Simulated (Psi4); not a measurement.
# SVWN5/def2-TZVPP (core potential) run of PbS (SMILES [S][Pb])

What is the energy change on altering one bond length of PbS at SVWN5/def2-TZVPP (core potential)? 

The calculation is run with Psi4 1.11.

1 further run of the same task is left out (it didn't finish).

### 1 The molecule

PbS has 2 atoms, charge 0, and is taken as a singlet. As SMILES, `[S][Pb]`. The bond length is the measured one.

Bond lengths: S1–Pb2 2.287 Å.

### 2 A single-point energy at SVWN5/def2-TZVPP (core potential)

Contents of pbs.dat:

```
memory 1.6 GB

molecule {
  0 1
  S      0.00000000     0.00000000     0.00000000
  Pb     0.00000000     0.00000000     4.32154475
  units bohr
  symmetry c1
}

set {
  basis                def2-TZVPP
  puream               true
  e_convergence        1e-09
  d_convergence        1e-08
  scf_type             pk
  dft_radial_points    99
  dft_spherical_points 590
}

e_tot, wfn = energy("scf", dft_functional={"name": "SVWN5", "x_functionals": {"LDA_X": {}}, "c_functionals": {"LDA_C_VWN": {}}}, return_wfn=True)
print_variables()
```

Started as:

```
$ psi4 -i pbs.dat -o pbs.out -n 1
```

pbs.out:

```text
[...]
    !!!  WARNING: ECP capability is in beta. Please check occupations closely.  !!!
[...]
  Running in c1 symmetry.
[...]
  Nuclear repulsion =   81.452355665181983
[...]
  Multiplicity = 1
[...]
  Nalpha       = 19
  Nbeta        = 19
[...]
    Number of basis functions: 92
[...]
 WARNING: Atomic UHF is not converging! Try casting from a smaller basis or call Rob at CCMST.
   -------------------------
[...]
   @RKS iter   1:  -589.22387176523671   -1.08877e+00   8.72087e-03 ADIIS/DIIS
[...]
   @RKS iter  13:  -589.51009909830100   -1.47793e-12   1.09510e-09 DIIS
[...]
    Orbital Energies [Eh]
    ---------------------
    Doubly Occupied:
       1A    -87.684318     2A     -7.610524     3A     -5.662173
       4A     -5.661936     5A     -5.661936     6A     -5.327432
       7A     -3.201697     8A     -3.201697     9A     -3.192743
      10A     -0.799839    11A     -0.795514    12A     -0.795514
      13A     -0.788639    14A     -0.788639    15A     -0.602857
      16A     -0.445474    17A     -0.236056    18A     -0.229435
      19A     -0.229435
[...]
  @RKS Final Energy:  -589.51009909830100
   => Energetics <=
    Nuclear Repulsion Energy =             81.4523556651819831
    One-Electron Energy =               -1048.7978443558374693
    Two-Electron Energy =                 417.8955842155103255
    DFT Exchange-Correlation Energy =     -40.0601946231559154
    Empirical Dispersion Energy =           0.0000000000000000
    VV10 Nonlocal Energy =                  0.0000000000000000
    Total Energy =                       -589.5100990983009979
[...]
 Multipole Moments:
 ------------------------------------------------------------------------------------
     Multipole            Electronic (a.u.)      Nuclear  (a.u.)        Total (a.u.)
 ------------------------------------------------------------------------------------
 L = 1.  Multiply by 2.5417464519 to convert [e a0] to [Debye]
 Dipole X            :          0.0000000            0.0000000            0.0000000
 Dipole Y            :         -0.0000000            0.0000000           -0.0000000
 Dipole Z            :         48.6817560          -47.2633244            1.4184316
 Magnitude           :                                                    1.4184316
[...]
```

Run time: 4.5 s. Hardware: 1 thread of AMD EPYC 9R45 (Zen 5), shared host; peak memory 0.41 GiB.

### 3 The distorted shape: energy and gradient at SVWN5/def2-TZVPP (core potential)

Contents of run.py:

```python
import psi4

psi4.set_memory(1600000000)
psi4.set_num_threads(1)
psi4.core.set_output_file('pbs.out', False)

geom = psi4.geometry("""
S      0.00000000     0.00000000    -0.64824598
Pb     0.00000000     0.00000000     4.32154475
units au
symmetry c1
no_reorient
no_com
""")

psi4.set_options({
    'basis': 'def2-TZVPP',
    'reference': 'rks',
    'puream': True,
    'e_convergence': 1e-09,
    'd_convergence': 1e-08,
    'scf_type': 'pk',
    'dft_radial_points': 99,
    'dft_spherical_points': 590,
})

result, w = psi4.gradient("scf", dft_functional={"name": "SVWN5", "x_functionals": {"LDA_X": {}}, "c_functionals": {"LDA_C_VWN": {}}}, return_wfn=True)
print('gradient / Eh bohr^-1')
print(result.np.round(6))
print(f'energy = {w.energy():.10f} Eh')
```

Started as:

```
$ python run.py
```

pbs.out:

```text
[...]
    !!!  WARNING: ECP capability is in beta. Please check occupations closely.  !!!
[...]
  Running in c1 symmetry.
[...]
  Nuclear repulsion =   70.827932024413428
[...]
  Multiplicity = 1
[...]
  Nalpha       = 19
  Nbeta        = 19
[...]
    Number of basis functions: 92
[...]
 WARNING: Atomic UHF is not converging! Try casting from a smaller basis or call Rob at CCMST.
   -------------------------
[...]
   @RKS iter   1:  -589.22585475322057   -1.16440e+00   7.96496e-03 ADIIS/DIIS
[...]
   @RKS iter  16:  -589.48202678704479   -9.09495e-13   2.02885e-09 DIIS
[...]
    Orbital Energies [Eh]
    ---------------------
    Doubly Occupied:
       1A    -87.686132     2A     -7.608264     3A     -5.660868
       4A     -5.659817     5A     -5.659817     6A     -5.343658
       7A     -3.217475     8A     -3.217475     9A     -3.208767
      10A     -0.810475    11A     -0.810475    12A     -0.802629
      13A     -0.802341    14A     -0.802341    15A     -0.574468
      16A     -0.466373    17A     -0.232758    18A     -0.209390
      19A     -0.209390
[...]
  @RKS Final Energy:  -589.48202678704479
   => Energetics <=
    Nuclear Repulsion Energy =             70.8279320244134283
    One-Electron Energy =               -1027.4208088162695276
    Two-Electron Energy =                 407.0804527415704115
    DFT Exchange-Correlation Energy =     -39.9696027367591142
    Empirical Dispersion Energy =           0.0000000000000000
    VV10 Nonlocal Energy =                  0.0000000000000000
    Total Energy =                       -589.4820267870447879
[...]
 Multipole Moments:
 ------------------------------------------------------------------------------------
     Multipole            Electronic (a.u.)      Nuclear  (a.u.)        Total (a.u.)
 ------------------------------------------------------------------------------------
 L = 1.  Multiply by 2.5417464519 to convert [e a0] to [Debye]
 Dipole X            :         -0.0000000            0.0000000           -0.0000000
 Dipole Y            :         -0.0000000            0.0000000           -0.0000000
 Dipole Z            :        -82.7697129           84.7020488            1.9323360
 Magnitude           :                                                    1.9323360
[...]
  -Total Gradient:
     Atom            X                  Y                   Z
    ------   -----------------  -----------------  -----------------
       1        0.000000000003     0.000000000001    -0.068168752925
       2       -0.000000000003    -0.000000000001     0.068165151568
[...]
```

The script printed:

```text
gradient / Eh bohr^-1
[[ 0.        0.       -0.068169]
 [-0.       -0.        0.068165]]
energy = -589.4820267870 Eh
```

It took 8.7 s on 1 thread of AMD EPYC 9R45 (Zen 5), shared host; peak memory 0.41 GiB.

### 4 Results

Level: SVWN5/def2-TZVPP (core potential).

```
                                                          quantity          value
                                         first shape: total energy  -589.51010 Eh
                                        first shape: dipole moment         3.61 D
                                          first shape: HOMO energy       -6.24 eV
                                          first shape: LUMO energy       -3.30 eV
                                        first shape: HOMO–LUMO gap        2.94 eV
                                     distorted shape: total energy  -589.48203 Eh
                                    distorted shape: dipole moment         4.91 D
                                      distorted shape: HOMO energy       -5.70 eV
                                      distorted shape: LUMO energy       -3.82 eV
                                    distorted shape: HOMO–LUMO gap        1.87 eV
                         distorted shape: largest force on an atom     3.505 eV/Å
energy change with the S1–Pb2 bond stretched from 2.287 to 2.630 Å       0.764 eV
```

With the S1–Pb2 bond stretched from 2.287 to 2.630 Å the energy rises by 0.76 eV (17.6 kcal/mol). The first shape isn't relaxed at this level, so the change isn't measured from a minimum.
